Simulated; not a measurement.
# KOs2: a trial structure relaxed, part 3 of 3

The task: take a trial cell of KOs2 to zero force and stress.

DFT PBE, scalar-relativistic, plane waves, PAW. The steps go on from the part before.

## 4. Spin check on a coarse mesh

input.yaml

```yaml
crystal:
  lattice:
    - [2.7945023724, 0.0, 0.0]
    - [-1.3972511862, 2.4201100454, 0.0]
    - [0.0, 0.0, 16.2273574561]
  atoms:
    - { symbol: K, position: [0.3333333333, 0.6666666667, 0.25] }
    - { symbol: K, position: [0.6666666667, 0.3333333333, 0.75] }
    - { symbol: Os, position: [0.3333333333, 0.6666666667, 0.5631426581], spin: 1.0 }
    - { symbol: Os, position: [0.6666666667, 0.3333333333, 0.0631426581], spin: 1.0 }
    - { symbol: Os, position: [0.3333333333, 0.6666666667, 0.9368573419], spin: 1.0 }
    - { symbol: Os, position: [0.6666666667, 0.3333333333, 0.4368573419], spin: 1.0 }
basis:
  ecutwfc: 420
kpoints:
  mp_grid: { grid: [6, 6, 1] }
hamiltonian:
  xc: pbe
scf:
  occupations: { method: gaussian, width: 0.1 }
  lower_state_search: "off"
output:
  forces: true
  stress: true
  eigenvalues: true
  populations: true
magnetization:
  spin_polarized: true
```

The run is started by

```sh
$ dft run input.yaml --threads 1 --pin off --max-ram 2048MiB --backend cpu --events-out ev --progress --plain --runs-dir out
```

The program printed (excerpt; [...] marks lines left out):

```text
[...]
SCF converged after 16 iterations
Magnetization: 0.0001 μB (41.0000 up, 41.0000 down)
Absolute magnetization: 0.0001 μB (∫|ρ↑−ρ↓|, with the PAW one-centre terms)
Spin contamination: 0.0000 ħ² per cell (⟨S²⟩ above its minimum at these occupations)
[...]
        0.000000       0.276072      -0.000000
       -0.000000      -0.000000      -0.531217
  P = ⅓ Tr σ = 0.0070 GPa (0.070 kbar)
--- Band table (eV; the first three rows and the last of 14) ---
[...]
--- Löwdin populations: 6 sites ---
  site symbol       q [e]    m [muB]
     0      K      8.3942     0.0000
     1      K      8.3942     0.0000
     2     Os     15.9800     0.0000
     3     Os     15.9800     0.0000
     4     Os     15.9800     0.0000
     5     Os     15.9800     0.0000
  spilling = 0.015751 (of n_electrons = 82.000000)
```

Wall time 10 s (1 thread of Arm Neoverse V1, shared host); peak memory 0.38 GiB.

By site:

```
atom  Löwdin electrons
  K1              8.39
  K2              8.39
 Os3             15.98
 Os4             15.98
 Os5             15.98
 Os6             15.98
```

The Löwdin counts miss 1.29 of the 82 electrons, which the atomic orbitals do not span, so they are no charges.

The same cell is solved with trial moments on Os. The largest site moment that stays is 0.00 μB and the cell's total 0.00 μB. The workflow keeps spin only above 0.25 μB on a site, so the next run goes without spin.

## 5. Full relaxation

The end of the coarse run is made exact in the group found at a tolerance of 0.06 Å and reduced to its primitive cell.

input.yaml

```yaml
crystal:
  lattice:
    - [2.7945023724, 0.0, 0.0]
    - [-1.3972511862, 2.4201100454, 0.0]
    - [0.0, 0.0, 16.2273574561]
  atoms:
    - { symbol: K, position: [0.3333333333, 0.6666666667, 0.25] }
    - { symbol: K, position: [0.6666666667, 0.3333333333, 0.75] }
    - { symbol: Os, position: [0.3333333333, 0.6666666667, 0.5631426581] }
    - { symbol: Os, position: [0.6666666667, 0.3333333333, 0.0631426581] }
    - { symbol: Os, position: [0.3333333333, 0.6666666667, 0.9368573419] }
    - { symbol: Os, position: [0.6666666667, 0.3333333333, 0.4368573419] }
basis:
  ecutwfc: 420
kpoints:
  mp_grid: { grid: [18, 18, 4] }
hamiltonian:
  xc: pbe
scf:
  occupations: { method: gaussian, width: 0.1 }
output:
  forces: true
  stress: true
  eigenvalues: true
relax:
  adjacent_minimum: "off"
  f_tol: 0.01
  max_steps: 80
  cell: { stress_tol: 0.05 }
```

The run is started by

```sh
$ dft run input.yaml --threads 1 --pin off --max-ram 2048MiB --backend cpu --events-out ev --progress --plain --runs-dir out
```

The program printed:

```text
Warning: RAYON_NUM_THREADS=1 ignored (pool sized by the plan → 1); use --threads N
[... 9 set-up lines as earlier in the session ...]
Crystal: 6 atoms, lattice volume = 109.746 Å³
Basis set: ecut = 420 eV, 2167 PW (Γ), exchange–correlation on 40×40×240 points (8 copies of the dense FFT grid, shifted against one another)
Bands: 50, of which v1, the nominal top of the filled ones, is band 41 counted from 1 (40 counted from 0)
[... 2 set-up lines as earlier in the session ...]
k-points: 111 of 1296
[... 8 set-up lines as earlier in the session ...]
SCF iter   1: F=—  HF=-48607.810187 eV  |F-HF|=—  |Δ(HF+E_count)|=         —  Δρ=1.54e-2  dr2=1.62e0  ethr=1.77e-3  ⟨swp⟩=6.5  Hψ=20352  notcnv=0
preconditioner: auto → Kerker (q_TF=auto, 2.599 Å⁻¹)  [metal: Δε(μ)=0.003 eV  Ē_g=8.367 eV  σ=0.100 eV  W_gap=0.01  n_scr=18 (ndim 8)  ℏωp=24.0 eV  f_vac=0.000  D(μ)=10.67/eV (n_scr^D=122)]
SCF iter   2: F=—  HF=-48607.734216 eV  |F-HF|=—  |Δ(HF+E_count)|=   7.60e-2  Δρ=7.59e-3  dr2=5.32e-1  ethr=1.77e-3  ⟨swp⟩=1.0  Hψ=6438  notcnv=0
SCF iter   3: F=—  HF=-48607.691932 eV  |F-HF|=—  |Δ(HF+E_count)|=   4.23e-2  Δρ=2.02e-3  dr2=3.82e-2  ethr=6.48e-4  ⟨swp⟩=1.9  Hψ=6008  notcnv=0  defer=6
SCF iter   4: F=—  HF=-48607.686247 eV  |F-HF|=—  |Δ(HF+E_count)|=   5.69e-3  Δρ=8.00e-4  dr2=1.20e-3  ethr=4.65e-5  ⟨swp⟩=1.9  Hψ=5889  notcnv=0  defer=11
SCF iter   5: F=—  HF=-48607.686060 eV  |F-HF|=—  |Δ(HF+E_count)|=   1.87e-4  Δρ=2.16e-4  dr2=8.87e-5  ethr=1.47e-6  ⟨swp⟩=2.4  Hψ=7371  notcnv=0  defer=18
SCF iter   6: F=—  HF=-48607.686059 eV  |F-HF|=—  |Δ(HF+E_count)|=   1.02e-6  Δρ=5.81e-5  dr2=3.13e-6  ethr=1.08e-7  ⟨swp⟩=2.1  Hψ=8183  notcnv=0  defer=191
SCF iter   7: F=—  HF=-48607.686060 eV  |F-HF|=—  |Δ(HF+E_count)|=   8.95e-7  Δρ=1.18e-5  dr2=1.25e-7  ethr=3.82e-9  ⟨swp⟩=2.1  Hψ=7957  notcnv=0  defer=191
SCF iter   8: F=-48607.686060 eV  HF=-48607.686060 eV  |F-HF|=1.57e-9  |Δ(HF+E_count)|=   5.83e-8  Δρ=2.75e-6  dr2=9.50e-9  ethr=1.22e-10  ⟨swp⟩=8.1  Hψ=21025  notcnv=0
the search or the solves at the SCF's close seem to have found levels that the self-consistency loop had missed (the run counts 2). By its estimate they hold under 1e-12 electrons; where the run keeps them, the occupations were computed again with them
SCF 1 converged in 8 iterations: F = -48607.686060 eV  dr2 = 9.50e-9
relax step   1: F+E_penalty+E_count = -48607.68606013 eV  Δ(F+E_penalty+E_count) = +0.000e0 eV  max|allowed force component| = 2.491e-1 eV/Å  Δτ_max = 0.0000 Å  P = +0.031 GPa  Ω = 109.746 Å³  (8 SCF iters, dr2 threshold 1.00e-7 eV, accepted)
Crystal: 6 atoms, lattice volume = 111.824 Å³
Basis set: ecut = 420 eV, 2191 PW (Γ), exchange–correlation on 40×40×240 points (8 copies of the dense FFT grid, shifted against one another)
[... 2 set-up lines as earlier in the session ...]
iter 1 solved again at ethr=1.31e-4 eV; its pass at ethr=3.10e-3 eV (dr2=1.08e-1 eV) is discarded
SCF iter   1: F=—  HF=-48607.688365 eV  |F-HF|=—  |Δ(HF+E_count)|=         —  Δρ=3.74e-3  dr2=1.08e-1  ethr=1.31e-4  ⟨swp⟩=1.0  Hψ=22566  notcnv=0
preconditioner: auto → Kerker (q_TF=auto, 2.591 Å⁻¹)  [metal: Δε(μ)=0.001 eV  Ē_g=8.365 eV  σ=0.100 eV  W_gap=0.01  n_scr=18 (ndim 8)  ℏωp=23.8 eV  f_vac=0.000  D(μ)=7.82/eV (n_scr^D=96)]
SCF iter   2: F=—  HF=-48607.681761 eV  |F-HF|=—  |Δ(HF+E_count)|=   6.60e-3  Δρ=2.02e-3  dr2=4.35e-2  ethr=1.31e-4  ⟨swp⟩=1.0  Hψ=5550  notcnv=0
SCF iter   3: F=—  HF=-48607.677210 eV  |F-HF|=—  |Δ(HF+E_count)|=   4.55e-3  Δρ=5.80e-4  dr2=1.88e-3  ethr=5.31e-5  ⟨swp⟩=1.8  Hψ=5851  notcnv=0
SCF iter   4: F=—  HF=-48607.676914 eV  |F-HF|=—  |Δ(HF+E_count)|=   2.96e-4  Δρ=1.87e-4  dr2=1.05e-4  ethr=2.30e-6  ⟨swp⟩=2.0  Hψ=6827  notcnv=0
SCF iter   5: F=—  HF=-48607.676902 eV  |F-HF|=—  |Δ(HF+E_count)|=   1.22e-5  Δρ=5.45e-5  dr2=6.29e-6  ethr=1.28e-7  ⟨swp⟩=2.2  Hψ=7282  notcnv=0
SCF iter   6: F=-48607.676901 eV  HF=-48607.676901 eV  |F-HF|=6.13e-9  |Δ(HF+E_count)|=   5.71e-7  Δρ=1.75e-5  dr2=4.24e-7  ethr=7.32e-10  ⟨swp⟩=6.2  Hψ=21659  notcnv=0
SCF 2 converged in 6 iterations: F = -48607.676901 eV  dr2 = 4.24e-7
relax step   2: F+E_penalty+E_count = -48607.67690097 eV  Δ(F+E_penalty+E_count) = +9.159e-3 eV  max|allowed force component| = 3.737e-1 eV/Å  Δτ_max = 0.0279 Å  P = -0.329 GPa  Ω = 111.824 Å³  energy of the carried Pulay correction = -5.413e-4 eV  (6 SCF iters, dr2 threshold 6.00e-7 eV, rejected (line search))
Crystal: 6 atoms, lattice volume = 110.066 Å³
iter 1 solved again at ethr=8.01e-5 eV; its pass at ethr=3.10e-3 eV (dr2=6.57e-2 eV) is discarded
SCF iter   1: F=—  HF=-48607.698036 eV  |F-HF|=—  |Δ(HF+E_count)|=         —  Δρ=2.99e-3  dr2=6.60e-2  ethr=8.01e-5  ⟨swp⟩=1.0  Hψ=22389  notcnv=0
preconditioner: auto → Kerker (q_TF=auto, 2.598 Å⁻¹)  [metal: Δε(μ)=0.011 eV  Ē_g=8.363 eV  σ=0.100 eV  W_gap=0.06  n_scr=18 (ndim 8)  ℏωp=24.0 eV  f_vac=0.000  D(μ)=8.21/eV (n_scr^D=96)]
SCF iter   2: F=—  HF=-48607.694064 eV  |F-HF|=—  |Δ(HF+E_count)|=   3.97e-3  Δρ=1.52e-3  dr2=2.41e-2  ethr=8.01e-5  ⟨swp⟩=1.0  Hψ=5550  notcnv=0
SCF iter   3: F=—  HF=-48607.691689 eV  |F-HF|=—  |Δ(HF+E_count)|=   2.37e-3  Δρ=4.26e-4  dr2=1.22e-3  ethr=2.94e-5  ⟨swp⟩=1.7  Hψ=5761  notcnv=0
SCF iter   4: F=—  HF=-48607.691502 eV  |F-HF|=—  |Δ(HF+E_count)|=   1.88e-4  Δρ=1.39e-4  dr2=4.52e-5  ethr=1.48e-6  ⟨swp⟩=2.1  Hψ=6627  notcnv=0
SCF iter   5: F=—  HF=-48607.691499 eV  |F-HF|=—  |Δ(HF+E_count)|=   2.40e-6  Δρ=3.78e-5  dr2=3.65e-6  ethr=5.51e-8  ⟨swp⟩=2.1  Hψ=7335  notcnv=0
SCF iter   6: F=—  HF=-48607.691499 eV  |F-HF|=—  |Δ(HF+E_count)|=   3.03e-7  Δρ=1.24e-5  dr2=1.87e-7  ethr=4.45e-9  ⟨swp⟩=2.0  Hψ=8123  notcnv=0
SCF iter   7: F=—  HF=-48607.691499 eV  |F-HF|=—  |Δ(HF+E_count)|=   2.74e-8  Δρ=2.58e-6  dr2=7.08e-9  ethr=2.27e-10  ⟨swp⟩=2.0  Hψ=8178  notcnv=0
SCF iter   8: F=—  HF=-48607.691499 eV  |F-HF|=—  |Δ(HF+E_count)|=   2.05e-9  Δρ=6.14e-7  dr2=3.99e-10  ethr=8.64e-12  ⟨swp⟩=2.0  Hψ=8224  notcnv=0
SCF iter   9: F=-48607.691499 eV  HF=-48607.691499 eV  |F-HF|=2.18e-11  |Δ(HF+E_count)|=  1.82e-10  Δρ=1.55e-7  dr2=3.64e-11  ethr=1.00e-12  ⟨swp⟩=4.2  Hψ=18230  notcnv=0
the search or the solves at the SCF's close seem to have found levels that the self-consistency loop had missed (the run counts 5). By its estimate they hold under 1e-12 electrons; where the run keeps them, the occupations were computed again with them
SCF 3 converged in 9 iterations: F = -48607.691499 eV  dr2 = 3.64e-11
relax step   3: F+E_penalty+E_count = -48607.69149909 eV  Δ(F+E_penalty+E_count) = -5.439e-3 eV  max|allowed force component| = 7.100e-3 eV/Å  Δτ_max = 0.0070 Å  P = +0.169 GPa  Ω = 110.066 Å³  energy of the carried Pulay correction = -8.414e-5 eV  (9 SCF iters, accepted)
[... 10 lines left out ...]
relax step   4: F+E_penalty+E_count = -48607.69076567 eV  Δ(F+E_penalty+E_count) = +7.334e-4 eV  max|allowed force component| = 4.017e-2 eV/Å  Δτ_max = 0.0067 Å  P = -0.241 GPa  Ω = 110.796 Å³  energy of the carried Pulay correction = -2.747e-4 eV  (6 SCF iters, dr2 threshold 6.00e-7 eV, rejected (line search))
[... 14 lines left out ...]
relax step   5: F+E_penalty+E_count = -48607.69204949 eV  Δ(F+E_penalty+E_count) = -5.504e-4 eV  max|allowed force component| = 1.210e-3 eV/Å  Δτ_max = 0.0021 Å  P = +0.020 GPa  Ω = 110.307 Å³  energy of the carried Pulay correction = -1.471e-4 eV  (9 SCF iters, accepted)
Initial wavefunctions: pseudopotential atomic-orbital guess (no wavefunctions were taken with the density)
iter 1 solved again at ethr=6.66e-6 eV; its pass at ethr=3.10e-3 eV (dr2=5.46e-3 eV) is discarded
SCF iter   1: F=—  HF=-48607.692179 eV  |F-HF|=—  |Δ(HF+E_count)|=         —  Δρ=3.59e-5  dr2=6.27e-8  ethr=6.66e-6  ⟨swp⟩=2.4  Hψ=28662  notcnv=0
eigensolver tolerance schedule: the retry pair's looser diagonalisation over-reported the residual by 87077.99 of it (diagonalisation noise at an unbounded share of the residual, at the tolerance the schedule requests for it); recorded, not acted on — ethr = c·dr2/N_el stays at c = 1.0e-1
preconditioner: auto → Kerker (q_TF=auto, 2.597 Å⁻¹)  [metal: Δε(μ)=0.010 eV  Ē_g=8.364 eV  σ=0.100 eV  W_gap=0.05  n_scr=18 (ndim 8)  ℏωp=24.0 eV  f_vac=0.000  D(μ)=7.98/eV (n_scr^D=96)]
SCF iter   2: F=—  HF=-48607.692198 eV  |F-HF|=—  |Δ(HF+E_count)|=   1.94e-5  Δρ=1.77e-5  dr2=1.32e-8  ethr=7.65e-11  ⟨swp⟩=3.7  Hψ=15112  notcnv=0
SCF iter   3: F=—  HF=-48607.692200 eV  |F-HF|=—  |Δ(HF+E_count)|=   1.57e-6  Δρ=3.19e-6  dr2=5.52e-10  ethr=1.61e-11  ⟨swp⟩=2.7  Hψ=10305  notcnv=0
iter 4 did not close the SCF: its close was put off for the readings that it lacked (scf_convergence_deferred on its scf_iter line)
SCF iter   4: F=-48607.692200 eV  HF=-48607.692200 eV  |F-HF|=4.37e-11  |Δ(HF+E_count)|=   4.69e-8  Δρ=3.29e-7  dr2=3.47e-11  ethr=1.00e-12  ⟨swp⟩=1.7  Hψ=5710  notcnv=0
iter 5 did not close the SCF: its close was put off for the readings that it lacked (scf_convergence_deferred on its scf_iter line)
SCF iter   5: F=-48607.692200 eV  HF=-48607.692200 eV  |F-HF|=7.28e-12  |Δ(HF+E_count)|=  2.18e-11  Δρ=4.70e-8  dr2=7.61e-13  ethr=1.00e-12  ⟨swp⟩=1.0  Hψ=5550  notcnv=0
iter 6 did not close the SCF: its close was put off for the readings that it lacked (scf_convergence_deferred on its scf_iter line)
SCF iter   6: F=-48607.692200 eV  HF=-48607.692200 eV  |F-HF|=7.28e-12  |Δ(HF+E_count)|=  7.28e-12  Δρ=6.28e-9  dr2=7.01e-14  ethr=1.00e-12  ⟨swp⟩=1.0  Hψ=5550  notcnv=0
iter 7 did not close the SCF: its close was put off for the readings that it lacked (scf_convergence_deferred on its scf_iter line)
SCF iter   7: F=-48607.692200 eV  HF=-48607.692200 eV  |F-HF|=2.18e-11  |Δ(HF+E_count)|=  7.28e-12  Δρ=2.63e-9  dr2=1.71e-14  ethr=1.00e-12  ⟨swp⟩=1.0  Hψ=5550  notcnv=0
SCF iter   8: F=-48607.692200 eV  HF=-48607.692200 eV  |F-HF|=7.28e-12  |Δ(HF+E_count)|=  1.46e-11  Δρ=6.42e-10  dr2=1.80e-15  ethr=1.00e-12  ⟨swp⟩=1.1  Hψ=11656  notcnv=0
SCF 6 converged in 8 iterations: F = -48607.692200 eV  dr2 = 1.80e-15
relax step   6: F+E_penalty+E_count = -48607.69219968 eV  Δ(F+E_penalty+E_count) = -1.502e-4 eV  max|allowed force component| = 1.182e-3 eV/Å  Δτ_max = 0.0000 Å  P = +0.019 GPa  Ω = 110.307 Å³  stress off target by 1.96e-2 GPa  SCF on the basis re-selected at this cell (its energy is not comparable with the rows above)  (8 SCF iters)
basis re-selected at this cell: Δ(F+E_penalty+E_count) = -1.502e-4 eV, ΔP = -0.001 GPa vs the last step (what re-selecting the basis moved, of the pressure what is left beyond the Pulay correction that the steps carried, after the strain that the cell walked since its last selection, with what the two solves' SCF thresholds leave and, on support functions, any second-order correction that the steps lacked; it is no measure of the basis error at this ecutwfc). This SCF's stress stands 1.96e-2 GPa from its target on what of the cell is left free (relax.cell.stress_tol is 5.00e-2 GPa) and its largest allowed force component is 1.18e-3 eV/Å (relax.f_tol is 1.00e-2 eV/Å): within both
SCF converged after 8 iterations
Free energy (F): -48607.692200 eV
Harris-Foulkes:  -48607.692200 eV  (|F-HF|=7.28e-12)
Internal energy: -48607.652318 eV  (E = F + TS)
E sigma→0 (E₀):  -48607.672259 eV
Entropy (-TS):   -0.039882 eV (-6.647 meV/atom)
Fermi energy:    16.971861 eV
--- Per-component energies (eV) ---
  E_band       = -834.858976
  E_kinetic    = 2757.065940
  E_local      = -8454.876008  (includes V_loc(G=0)·N_el)
  E_nonlocal   = 18.651727
  E_hartree    = 3601.562466
  E_xc         = -1334.951834
  E_vxc        = -1463.084973  (∫ρ·V_xc dr)
  E_paw        = -37610.755664  (= ΣΔE_a)
  E_vpaw       = -895.740345  (= ΣTr[D̂ρ^β])
  E_aug_tail   = -0.000246  (compensation charges beyond the density's cutoff)
  E_ewald      = -7584.348700
  E_smearing   = -0.039882  (= −TS)
  E_closure    = 0.000000  (closes the sum)
  Σ components = -48607.692200   (vs F -48607.692200, Δ=0.00e0)
--- Forces (eV/Å), atoms counted from 1 ---
  atom   1  K      0.00000000    -0.00000000    -0.00000000
  atom   2  K     -0.00000000     0.00000000     0.00000000
  atom   3  Os     0.00000000     0.00000000     0.00118204
  atom   4  Os    -0.00000000    -0.00000000     0.00118204
  atom   5  Os     0.00000000     0.00000000    -0.00118204
  atom   6  Os    -0.00000000    -0.00000000    -0.00118204
  max |Σ_I F_I| component: 1.62e-17 eV/Å
--- Stress (GPa, compression-positive) ---
        0.019602       0.000000      -0.000000
        0.000000       0.019602       0.000000
       -0.000000       0.000000       0.016492
  P = ⅓ Tr σ = 0.0186 GPa (0.186 kbar)
--- Band table (eV; the first three rows and the last of 111) ---
  k-point 0: bands = ["-69.3621", "-69.3621", "-69.2763", "-69.2763", "-29.0909", "-29.0908", "-28.5328", "-28.5328", "-28.5328", "-28.5328", "-28.3905", "-28.3905", "-28.3905", "-28.3905", "-28.3650", "-28.3649", "-16.4724", "-16.4723", "0.4360", "0.4425", "1.9476", "1.9476", "1.9476", "1.9476", "7.8668", "7.9857", "9.8685", "9.9321", "13.4606", "14.0592", "14.2014", "14.2014", "14.2030", "14.2030", "14.3934", "14.3934", "14.3939", "14.3939", "14.6027", "14.6774", "16.0518", "16.8753", "16.8753", "16.8787", "16.8787", "17.2900", "18.3673", "18.5998", "18.5998", "18.6075"]
  k-point 1: bands = ["-69.3621", "-69.3621", "-69.2763", "-69.2763", "-29.0909", "-29.0908", "-28.5328", "-28.5328", "-28.5328", "-28.5328", "-28.3905", "-28.3905", "-28.3905", "-28.3905", "-28.3650", "-28.3649", "-16.4724", "-16.4723", "0.4370", "0.4415", "1.9476", "1.9476", "1.9476", "1.9476", "7.8834", "7.9674", "9.8787", "9.9236", "13.5329", "13.9525", "14.2016", "14.2016", "14.2027", "14.2027", "14.3935", "14.3935", "14.3939", "14.3939", "14.6060", "14.6496", "16.2472", "16.8758", "16.8758", "16.8782", "16.8782", "17.0953", "18.4489", "18.6009", "18.6009", "18.6064"]
  k-point 2: bands = ["-69.3621", "-69.3621", "-69.2763", "-69.2763", "-29.0909", "-29.0909", "-28.5328", "-28.5328", "-28.5328", "-28.5328", "-28.3905", "-28.3905", "-28.3905", "-28.3905", "-28.3650", "-28.3650", "-16.4724", "-16.4724", "0.4393", "0.4393", "1.9476", "1.9476", "1.9476", "1.9476", "7.9246", "7.9246", "9.9020", "9.9020", "13.7255", "13.7255", "14.2022", "14.2022", "14.2022", "14.2022", "14.3937", "14.3937", "14.3937", "14.3937", "14.6189", "14.6189", "16.6726", "16.6726", "16.8770", "16.8770", "16.8770", "16.8770", "18.5796", "18.5796", "18.6037", "18.6037"]
  k-point 110: bands = ["-69.2727", "-69.2727", "-69.2727", "-69.2727", "-29.0185", "-29.0185", "-29.0185", "-29.0185", "-29.0008", "-29.0008", "-28.7256", "-28.7256", "-28.4888", "-28.4888", "-28.4888", "-28.4888", "-15.4941", "-15.4941", "-0.4715", "-0.4715", "-0.4589", "-0.4589", "1.3555", "1.3555", "11.6707", "11.6707", "12.3189", "12.3189", "12.3437", "12.3437", "13.7858", "13.7858", "14.1929", "14.1929", "14.3280", "14.3280", "14.6721", "14.6721", "17.2227", "17.2227", "17.2985", "17.2985", "17.6945", "17.6945", "20.1318", "20.1318", "20.3268", "20.3268", "21.0104", "21.0104"]
--- Relaxed structure (5 steps of the walk, 3 accepted, 1 SCFs on fresh bases) ---
  F+E_penalty+E_count = -48607.69219968 eV   max|allowed force component| = 1.182e-3 eV/Å   (the final SCF, on the basis selected at the relaxed cell)
  cell:  # Å, volume = 110.3068 Å³
    - [2.8023035851698195, -1.206095859796524e-33, -9.36773483337106e-36]
    - [-1.4011517925849097, 2.4268660938732727, -1.1541525266545915e-35]
    - [-5.439737077968358e-35, -1.0879474155936716e-34, 16.219644400218566]
  atoms:
    - { symbol: K, position: [0.33333333333333326, 0.6666666666666665, 0.25] }
    - { symbol: K, position: [0.6666666666666665, 0.33333333333333326, 0.7499999999999999] }
    - { symbol: Os, position: [0.33333333333333326, 0.6666666666666665, 0.5625817407546463] }
    - { symbol: Os, position: [0.6666666666666665, 0.33333333333333326, 0.06258174075464644] }
    - { symbol: Os, position: [0.33333333333333326, 0.6666666666666665, 0.9374182592453534] }
    - { symbol: Os, position: [0.6666666666666665, 0.33333333333333326, 0.4374182592453535] }
```

Run time: 3.4 min. Hardware: 1 thread of Arm Neoverse V1, shared host; peak memory 0.66 GiB.

Step by step:

| step | energy from step 1 (eV/cell) | largest force component (eV/Å) | pressure (GPa) | volume (Å³) |
| --- | --- | --- | --- | --- |
| 1 | 0.0000 | 0.2491 | 0.03 | 109.75 |
| 2 | 0.0092 | 0.3737 | -0.33 | 111.82 |
| 3 | -0.0054 | 0.0071 | 0.17 | 110.07 |
| 4 | -0.0047 | 0.0402 | -0.24 | 110.80 |
| 5 | -0.0060 | 0.0012 | 0.02 | 110.31 |
| 6 | -0.0061 | 0.0012 | 0.02 | 110.31 |

Step 1 is the start. Step 6 repeats the geometry before it on a plane-wave basis chosen anew for that cell, so its energy need not be comparable with the rows above. Steps 2, 4 were tried and not accepted.

|  | before | after | change |
| --- | --- | --- | --- |
| a (Å) | 2.795 | 2.802 | +0.3 % |
| b (Å) | 2.795 | 2.802 | +0.3 % |
| c (Å) | 16.227 | 16.220 | 0.0 % |
| volume (Å³/atom) | 18.29 | 18.38 | +0.5 % |
| shortest distance (Å) | 2.608 | 2.596 | -0.5 % |
| space group (0.01 Å) | P6_3/mmc | P6_3/mmc | same |

The run keeps the 24 symmetry operations of the start, so it could not have lowered the symmetry.

## 6. What came out

The summary covers parts 1 to 3. Changes of volume or cell count from the first structure of part 1.

| quantity | value |
| --- | --- |
| symmetry at the end (tolerance 0.05 Å) | space group P6_3/mmc (No. 194) |
| conventional cell | a = 2.802 Å, b = 2.802 Å, c = 16.220 Å, α = 90.00°, β = 90.00°, γ = 120.00° |
| volume | 18.38 Å³/atom |
| energy over the elements | +1.01 eV/atom |
| gap on the mesh | none (metal) |

**Reading.** The space group P6_3/mmc (No. 194) is kept, and the volume per atom shrinks by 2.8 % from the first guess. The formation energy is positive, so the separate elements lie lower. No finished test with a distortion of lower symmetry is shown, so the end may be a saddle point. The runs treat Os without spin-orbit coupling. Other magnetic orders were not searched.
